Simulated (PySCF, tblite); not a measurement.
**C4H9B2F3S: geometry, infrared bands and NMR shifts**

Wanted: the infrared bands and NMR shifts of C4H9B2F3S (`B[C@H](C)CBSC(F)(F)F`), by calculation.

Computed with tblite 0.8.0 and PySCF 2.14.0, with density-fitted response routines of our own, on a single molecule in the gas phase. Atoms are numbered from 0 throughout.

### 1 The molecule as given

19 atoms, charge 0, multiplicity 1; geometry from: force field or distance geometry start.

Bonds of the start (Å): B0–C1 1.57, C1–C2 1.51, C1–C3 1.52, C3–B4 1.56, B4–S5 1.88, S5–C6 1.81, C6–F7 1.41, C6–F8 1.37, C6–F9 1.38, B0–H10 1.19, B0–H11 1.18, C1–H12 1.10, C2–H13 1.13, C2–H14 1.11, C2–H15 1.13, C3–H16 1.11, C3–H17 1.10, B4–H18 1.19.

### 2 Optimising the geometry with GFN2-xTB

What the job is given:

```
{"job": {"kind": "relax", "xc": "GFN2-xTB", "basis": "xTB"}, "charge": 0, "multiplicity": 1}
B     -1.800500    -0.194600    -1.135600
C     -1.355200    -0.662600     0.299600
C     -2.112800     0.168800     1.308000
C      0.140100    -0.435400     0.403800
B      0.537200     1.065800     0.229300
S      2.194300     1.537800    -0.517200
C      3.284500     0.093300    -0.529900
F      3.563800    -0.231800     0.811800
F      2.726100    -0.965000    -1.205300
F      4.520300     0.381900    -1.071100
H     -2.286600     0.871900    -1.317500
H     -2.034300    -1.028200    -1.932300
H     -1.532100    -1.747700     0.409800
H     -2.441500     1.104900     0.776000
H     -1.464000     0.491000     2.143400
H     -2.988000    -0.421900     1.696700
H      0.474400    -0.838500     1.377400
H      0.600000    -1.031600    -0.400200
H     -0.035700     1.851200     0.911800
```

Started as:

```
> OMP_NUM_THREADS=1 python probes_run.py task.json out
```

One launch serves the whole session: the jobs run in the order shown.

The program printed:

```text
step      E/eV     max force
  0    -898.69563    2.122
  1    -899.02120    1.253
  2    -899.23845    1.322
  3    -899.31953    0.821
  4    -899.42503    0.522
  5    -899.44479    0.440
  6    -899.48327    0.379
  7    -899.49595    0.375
  8    -899.50999    0.227
  9    -899.51924    0.238
 10    -899.52943    0.257
 11    -899.53883    0.290
 12    -899.54781    0.237
 13    -899.55617    0.269
 14    -899.56752    0.289
 15    -899.58227    0.420
 16    -899.59617    0.391
 17    -899.60603    0.225
 18    -899.61271    0.152
 19    -899.61830    0.205
 20    -899.62462    0.257
 21    -899.63001    0.190
 22    -899.63345    0.136
 23    -899.63618    0.114
 24    -899.63902    0.169
 25    -899.64182    0.179
 26    -899.64455    0.123
 27    -899.64739    0.128
 28    -899.65085    0.146
 29    -899.65514    0.233
 30    -899.65944    0.233
 31    -899.66253    0.145
 32    -899.66459    0.112
 33    -899.66666    0.126
 34    -899.66935    0.133
 35    -899.67259    0.148
 36    -899.67583    0.179
 37    -899.67881    0.158
 38    -899.68182    0.176
 39    -899.68580    0.135
 40    -899.68879    0.131
 41    -899.69148    0.118
 42    -899.69353    0.089
 43    -899.69569    0.112
 44    -899.69793    0.120
 45    -899.69971    0.208
 46    -899.70205    0.132
 47    -899.70435    0.084
 48    -899.70644    0.083
 49    -899.70747    0.090
 50    -899.70854    0.054
 51    -899.70920    0.055
 52    -899.70993    0.067
 53    -899.71058    0.065
 54    -899.71117    0.055
 55    -899.71165    0.046
 56    -899.71213    0.048
 57    -899.71262    0.054
 58    -899.71305    0.046
 59    -899.71335    0.039
 60    -899.71358    0.034
 61    -899.71379    0.034
 62    -899.71404    0.036
 63    -899.71430    0.044
 64    -899.71455    0.041
 65    -899.71477    0.034
 66    -899.71498    0.036
 67    -899.71523    0.038
 68    -899.71552    0.038
 69    -899.71581    0.039
 70    -899.71611    0.039
 71    -899.71651    0.049
 72    -899.71720    0.080
 73    -899.71826    0.101
 74    -899.71952    0.089
 75    -899.72077    0.089
 76    -899.72182    0.078
 77    -899.72244    0.146
 78    -899.72341    0.087
 79    -899.72456    0.064
 80    -899.72583    0.118
 81    -899.72641    0.058
 82    -899.72733    0.080
 83    -899.72901    0.086
 84    -899.72980    0.068
 85    -899.73010    0.172
 86    -899.73186    0.099
 87    -899.73309    0.082
 88    -899.72940    0.507
 89    -899.73671    0.128
 90    -899.73835    0.071
 91    -899.72682    0.681
 92    -899.74008    0.061
 93    -899.74119    0.073
 94    -899.73259    0.619
 95    -899.74329    0.061
 96    -899.74450    0.064
 97    -899.74271    0.408
 98    -899.74698    0.064
 99    -899.74795    0.067
100    -899.74932    0.193
101    -899.75046    0.065
102    -899.75111    0.038
103    -899.75176    0.061
104    -899.75202    0.042
105    -899.75220    0.035
106    -899.75288    0.052
107    -899.75313    0.048
108    -899.75356    0.039
109    -899.75389    0.043
110    -899.75435    0.044
111    -899.75479    0.043
112    -899.75517    0.041
113    -899.75552    0.036
114    -899.75593    0.043
115    -899.75647    0.045
116    -899.75706    0.064
117    -899.75754    0.070
118    -899.75789    0.062
119    -899.75816    0.040
120    -899.75845    0.039
121    -899.75872    0.033
122    -899.75894    0.042
123    -899.75913    0.042
124    -899.75933    0.032
125    -899.75955    0.032
126    -899.75976    0.027
127    -899.75994    0.026
128    -899.76009    0.024
129    -899.76024    0.029
130    -899.76043    0.031
131    -899.76071    0.032
132    -899.76111    0.043
133    -899.76156    0.057
134    -899.76192    0.059
135    -899.76217    0.042
136    -899.76233    0.025
137    -899.76243    0.017
138    -899.76249    0.020
139    -899.76256    0.023
140    -899.76265    0.023
141    -899.76280    0.024
142    -899.76298    0.030
143    -899.76319    0.034
144    -899.76342    0.035
145    -899.76368    0.027
146    -899.76391    0.029
147    -899.76411    0.031
148    -899.76430    0.032
149    -899.76455    0.035
150    -899.76487    0.037
151    -899.76519    0.040
152    -899.76545    0.034
153    -899.76566    0.038
154    -899.76590    0.040
155    -899.76619    0.038
156    -899.76650    0.030
157    -899.76674    0.040
158    -899.76690    0.027
159    -899.76700    0.026
160    -899.76707    0.024
161    -899.76714    0.022
162    -899.76720    0.020
163    -899.76727    0.018
164    -899.76735    0.018
165    -899.76744    0.020
166    -899.76755    0.024
167    -899.76773    0.030
168    -899.76800    0.037
169    -899.76834    0.041
170    -899.76870    0.039
171    -899.76905    0.032
172    -899.76937    0.038
173    -899.76966    0.035
174    -899.76989    0.032
175    -899.77005    0.021
176    -899.77013    0.022
177    -899.77019    0.028
178    -899.77024    0.028
179    -899.77031    0.029
180    -899.77040    0.027
181    -899.77053    0.028
182    -899.77069    0.033
183    -899.77090    0.033
184    -899.77120    0.040
185    -899.77169    0.050
186    -899.77250    0.061
187    -899.77362    0.101
188    -899.77490    0.114
189    -899.77612    0.089
190    -899.77628    0.097
191    -899.77745    0.062
192    -899.77780    0.064
193    -899.77831    0.041
194    -899.77856    0.062
195    -899.77897    0.047
196    -899.77931    0.033
197    -899.77987    0.044
198    -899.78015    0.047
199    -899.78033    0.039
200    -899.78055    0.032
201    -899.78086    0.033
202    -899.78099    0.031
203    -899.78114    0.029
204    -899.78124    0.022
205    -899.78132    0.020
206    -899.78138    0.016
207    -899.78144    0.013
208    -899.78147    0.011
209    -899.78150    0.010
```

Relaxation path: (not every step is listed)

| step | energy from step 0 (eV) | largest force (eV/Å) |
| --- | --- | --- |
| 0 | 0.0000 | 2.1223 |
| 1 | -0.3256 | 1.2530 |
| 2 | -0.5428 | 1.3218 |
| 3 | -0.6239 | 0.8206 |
| 4 | -0.7294 | 0.5221 |
| 5 | -0.7492 | 0.4401 |
| 6 | -0.7876 | 0.3793 |
| 7 | -0.8003 | 0.3748 |
| 8 | -0.8144 | 0.2269 |
| 27 | -0.9518 | 0.1282 |
| 46 | -1.0064 | 0.1324 |
| 65 | -1.0191 | 0.0345 |
| 84 | -1.0342 | 0.0684 |
| 103 | -1.0561 | 0.0612 |
| 122 | -1.0633 | 0.0421 |
| 141 | -1.0672 | 0.0241 |
| 160 | -1.0714 | 0.0242 |
| 179 | -1.0747 | 0.0294 |
| 198 | -1.0845 | 0.0471 |
| 204 | -1.0856 | 0.0225 |
| 205 | -1.0857 | 0.0203 |
| 206 | -1.0857 | 0.0162 |
| 207 | -1.0858 | 0.0132 |
| 208 | -1.0858 | 0.0112 |
| 209 | -1.0859 | 0.0100 |

Distances of close pairs at the start and the end, largest changes first:

| bond | before (Å) | after (Å) | change (Å) |
| --- | --- | --- | --- |
| B4–S5 | 1.878 | 1.778 | -0.100 |
| C6–F7 | 1.408 | 1.336 | -0.072 |
| C6–F9 | 1.380 | 1.328 | -0.052 |
| C2–H15 | 1.125 | 1.087 | -0.038 |
| C6–F8 | 1.374 | 1.336 | -0.038 |
| C2–H13 | 1.126 | 1.088 | -0.038 |
| C1–C3 | 1.516 | 1.544 | +0.028 |
| S5–C6 | 1.810 | 1.835 | +0.025 |

The end geometry stands in the next job.

### 3 Infrared spectrum with GFN2-xTB

What the job is given:

```
{"job": {"kind": "ir", "xc": "GFN2-xTB", "basis": "xTB"}, "charge": 0, "multiplicity": 1}
B     -2.313435    -0.170906    -1.017425
C     -1.379579    -0.555929     0.187988
C     -1.729747     0.098196     1.529752
C      0.133917    -0.409038    -0.080383
B      0.590478     1.057247    -0.405453
S      2.280143     1.608037    -0.446917
C      3.260124     0.124770     0.006745
F      3.016676    -0.283264     1.255878
F      3.016751    -0.915463    -0.795272
F      4.558839     0.389701    -0.074325
H     -3.422623     0.139714    -0.824310
H     -1.919778    -0.264309    -2.113733
H     -1.574393    -1.635498     0.307196
H     -1.541972     1.168857     1.483834
H     -1.124497    -0.316531     2.334968
H     -2.777715    -0.056927     1.772117
H      0.680889    -0.840145     0.764770
H      0.392711    -1.039460    -0.939343
H     -0.156592     1.910198    -0.687651
```

The program printed:

```text
mode    cm-1     km/mol
  1      26.7      1.22
  2      56.4      0.15
  3      74.0      0.20
  4      94.4      0.86
  5     131.3      0.71
  6     187.5      0.92
  7     199.9      0.34
  8     215.7      0.77
  9     226.2      1.45
 10     297.3      1.02
 11     328.6      2.40
 12     347.6      5.29
 13     351.9      1.87
 14     426.9     17.28
 15     455.0      0.15
 16     480.2     15.89
 17     497.1      9.96
 18     578.2      3.92
 19     671.9     27.62
 20     753.1     20.61
 21     778.3     26.86
 22     801.3     87.78
 23     826.3     41.18
 24     842.0    144.17
 25     938.3      4.78
 26     968.9     14.66
 27     994.1     51.21
 28    1005.8    175.73
 29    1047.8     63.84
 30    1058.8    224.82
 31    1071.0     58.55
 32    1095.8    277.79
 33    1122.0    122.56
 34    1178.8      0.27
 35    1186.0     44.77
 36    1240.7     13.37
 37    1273.7     12.01
 38    1324.8     21.87
 39    1412.9      2.41
 40    1442.7     13.59
 41    1502.7      5.97
 42    1509.0      1.70
 43    2648.4     82.88
 44    2670.2     63.81
 45    2684.0    128.51
 46    2840.2     39.76
 47    2922.3     16.71
 48    2951.9     21.84
 49    3010.4     38.98
 50    3033.6     37.77
 51    3046.0     35.06
```

Which atoms move in the most intense modes:

| cm⁻¹ | km/mol | atoms |
| --- | --- | --- |
| 801 | 87.8 | H11 17 %, H18 16 %, C3 14 %, B4 13 % |
| 842 | 144.2 | H11 23 %, B0 20 %, H10 17 % |
| 1006 | 175.7 | C6 50 %, F7 13 %, F8 12 % |
| 1059 | 224.8 | C6 52 %, H17 12 %, F8 10 % |
| 1096 | 277.8 | C6 49 %, F9 13 % |
| 1122 | 122.6 | H12 29 %, H16 23 %, B4 11 %, C1 10 % |
| 2648 | 82.9 | H11 56 %, H10 40 % |
| 2684 | 128.5 | H10 52 %, H11 36 %, B0 11 % |

### 4 Shielding tensors: PBE0/pcSseg-1

Settings changed since step 3:

```diff
@@ -1,2 +1,2 @@
-{"job": {"kind": "ir", "xc": "GFN2-xTB", "basis": "xTB"}, "charge": 0, "multiplicity": 1}
+{"job": {"kind": "nmr", "xc": "PBE0", "basis": "pcSseg-1"}, "charge": 0, "multiplicity": 1}
 B     -2.313435    -0.170906    -1.017425
```

Level: GIAO PBE0/pcSseg-1 NMR shielding, non-relativistic, gas phase.

The program printed:

```text
coarse grid: 16984 points
cycle   1  E = -904.2538506417  dE =  1.237e+00  |g| = 9.621e-01  |ddm| = 3.763e+00
cycle   2  E = -904.0487352505  dE =  2.051e-01  |g| = 1.499e+00  |ddm| = 1.366e+00
cycle   3  E = -904.4314003247  dE = -3.827e-01  |g| = 6.682e-02  |ddm| = 8.342e-01
cycle   4  E = -904.4320929195  dE = -6.926e-04  |g| = 4.433e-02  |ddm| = 1.000e-01
cycle   5  E = -904.4325730206  dE = -4.801e-04  |g| = 6.588e-03  |ddm| = 4.065e-02
cycle   6  E = -904.4325829548  dE = -9.934e-06  |g| = 2.077e-03  |ddm| = 7.428e-03
final grid: 162160 points
cycle   7  E = -904.5108070202  dE = -6.419e-05  |g| = 1.084e-02  |ddm| = 3.575e-02
cycle   8  E = -904.5107881470  dE =  1.887e-05  |g| = 1.416e-02  |ddm| = 2.180e-02
cycle   9  E = -904.5108355542  dE = -4.741e-05  |g| = 6.392e-04  |ddm| = 1.253e-02
cycle  10  E = -904.5108356400  dE = -8.579e-08  |g| = 2.399e-04  |ddm| = 7.891e-04
cycle  11  E = -904.5108356519  dE = -1.185e-08  |g| = 7.165e-05  |ddm| = 2.259e-04
cycle  12  E = -904.5108356529  dE = -1.057e-09  |g| = 1.766e-05  |ddm| = 6.402e-05
cycle  13  E = -904.5108356530  dE = -5.616e-11  |g| = 4.733e-06  |ddm| = 1.565e-05
converged SCF energy = -904.5108356530

GIAO shielding tensors (ppm)
atom      isotropic    diamagn.    paramagn.     s11        s22        s33       span
  0 B        6.480     192.545    -186.066    -71.767    -28.083    119.289    191.057
  1 C      143.737     248.433    -104.697    111.500    144.792    174.917     63.417
  2 C      161.926     247.383     -85.457    140.198    161.520    184.059     43.862
  3 C      150.146     254.590    -104.444    122.691    154.967    172.779     50.088
  4 B       26.721     195.875    -169.154    -44.550      9.203    115.509    160.059
  5 S      269.246    1057.281    -788.035    102.728    315.871    389.141    286.413
  6 C       46.084     246.209    -200.125     41.917     43.075     53.261     11.344
  7 F      215.098     477.971    -262.873    149.261    180.228    315.805    166.544
  8 F      212.256     478.442    -266.186    146.192    182.597    307.979    161.787
  9 F      226.551     465.374    -238.823    162.814    195.741    321.096    158.282
 10 H       23.618      30.174      -6.556     15.354     27.148     28.352     12.999
 11 H       23.549      30.070      -6.521     14.482     27.061     29.104     14.622
 12 H       30.375      31.241      -0.866     23.997     31.144     35.986     11.989
 13 H       30.559      30.674      -0.115     26.962     29.612     35.104      8.143
 14 H       30.468      30.591      -0.124     26.116     29.920     35.368      9.251
 15 H       29.806      29.221       0.585     25.751     26.641     37.024     11.273
 16 H       29.281      34.886      -5.606     23.359     29.321     35.162     11.803
 17 H       29.188      33.578      -4.390     23.169     30.402     33.992     10.823
 18 H       24.775      30.403      -5.628     20.212     25.957     28.156      7.943
```

Run time: 42 s. Hardware: 1 thread of Arm Neoverse V1, shared host; peak memory 1.1 GiB.

Shifts follow as δ = σ(reference) − σ, with reference shieldings (ppm) from runs at the same level and on the same kind of geometry: ¹H TMS 31.72, ¹³C TMS 186.9, ¹⁹F CFCl3 170.9, ¹¹B BF3·OEt2 100.1, ³³S CS2 504. The references are single molecules in the gas phase, so shifts against H2O, NH3, PH3, H3PO4 or CFCl3 are not on the usual liquid scales and can be off by tens of ppm. Atoms listed in one row are averaged.

| atoms | environment | σ (ppm) | δ (ppm) | δ scaled to CDCl3 |
| --- | --- | --- | --- | --- |
| C6 | CF3 carbon | 46.1 | 140.8 | 131.1 |
| C1 | sp3 CH bonded to B | 143.7 | 43.2 | 40.2 |
| C3 | sp3 CH2 bonded to B | 150.1 | 36.8 | 34.0 |
| C2 | methyl carbon | 161.9 | 25.0 | 22.5 |
| H10, H11 | hydrogen on a boron bonded to C | 23.58 | 8.13 | – |
| H18 | hydrogen on a boron bonded to C, S | 24.77 | 6.94 | – |
| H17 | hydrogen on an sp3 CH2 bonded to B | 29.19 | 2.53 | 2.49 |
| H16 | hydrogen on an sp3 CH2 bonded to B | 29.28 | 2.44 | 2.40 |
| H13, H14, H15 | hydrogen on a methyl carbon | 30.28 | 1.44 | 1.46 |
| H12 | hydrogen on an sp3 CH bonded to B | 30.38 | 1.34 | 1.37 |
| B0 | boron bonded to C, 2 H | 6.5 | 93.6 | – |
| B4 | boron bonded to C, S, H | 26.7 | 73.3 | – |
| S5 | sulfur bonded to C, B | 269 | 234 | – |
| F7, F8, F9 | fluorine of an SCF3 group | 218.0 | -47.0 | – |

The scaled column applies a straight-line fit of computed shieldings to shifts measured in CDCl3, with any fitted terms for Cl, Br or S neighbours, and one for carbons that bear F (root-mean-square error 0.16 ppm for H, 1.9 ppm for C).

The run also stored atomic charges by several schemes (e):

| atoms | Mulliken | IAO | Hirshfeld | ESP fit |
| --- | --- | --- | --- | --- |
| B0 | 0.22 | 0.07 | 0.16 | 0.15 |
| C1 | -0.49 | -0.23 | -0.08 | 0.34 |
| C2 | -0.22 | -0.41 | -0.12 | -0.47 |
| C3 | -0.43 | -0.40 | -0.15 | -0.60 |
| B4 | 0.23 | -0.03 | 0.11 | 0.30 |
| S5 | -0.12 | 0.14 | -0.01 | -0.22 |
| C6 | 0.68 | 0.71 | 0.25 | 0.50 |
| F7, F8, F9 | -0.25 | -0.27 | -0.08 | -0.15 |

Mayer bond orders: B0–C1 0.97, C1–C2 1.04, C1–C3 1.04, C3–B4 1.03, B4–S5 1.16, S5–C6 1.02, C6–F7 0.99, C6–F8 0.99, C6–F9 1.03.

### 5 Results

| quantity | value |
| --- | --- |
| strongest single infrared mode (GFN2-xTB) | 1096 cm⁻¹, 278 km/mol |
| zero-point energy (GFN2-xTB) | 81.2 kcal/mol |
| ¹³C shifts against TMS (PBE0/pcSseg-1) | 140.8, 43.2, 36.8, 25.0 ppm |
| ¹H shifts against TMS (PBE0/pcSseg-1, means over atoms taken as alike) | 8.13, 6.94, 2.53, 2.44, 1.44, 1.34 ppm |
| ¹¹B shifts against BF3·OEt2 (PBE0/pcSseg-1) | 93.6, 73.3 ppm |
| ³³S shifts against CS2 (PBE0/pcSseg-1) | 234 ppm |
| ¹⁹F shifts against CFCl3 (PBE0/pcSseg-1, means over atoms taken as alike) | -47.0 ppm |

What this shows: Over 209 steps the energy fell by 1.086 eV; of the close pairs, B4–S5 changed most, 1.878 to 1.778 Å. No mode is imaginary among the 51: a minimum at this level. The strongest single mode, at 1096 cm⁻¹, is spread over many atoms; the largest shares are those of C6, F9. Unscaled tight-binding wavenumbers are off by several per cent, some by more. Its intensities can rank the bands wrongly. At PBE0/pcSseg-1: The largest span, 286 ppm, is at S5, where the paramagnetic term is -788 ppm.
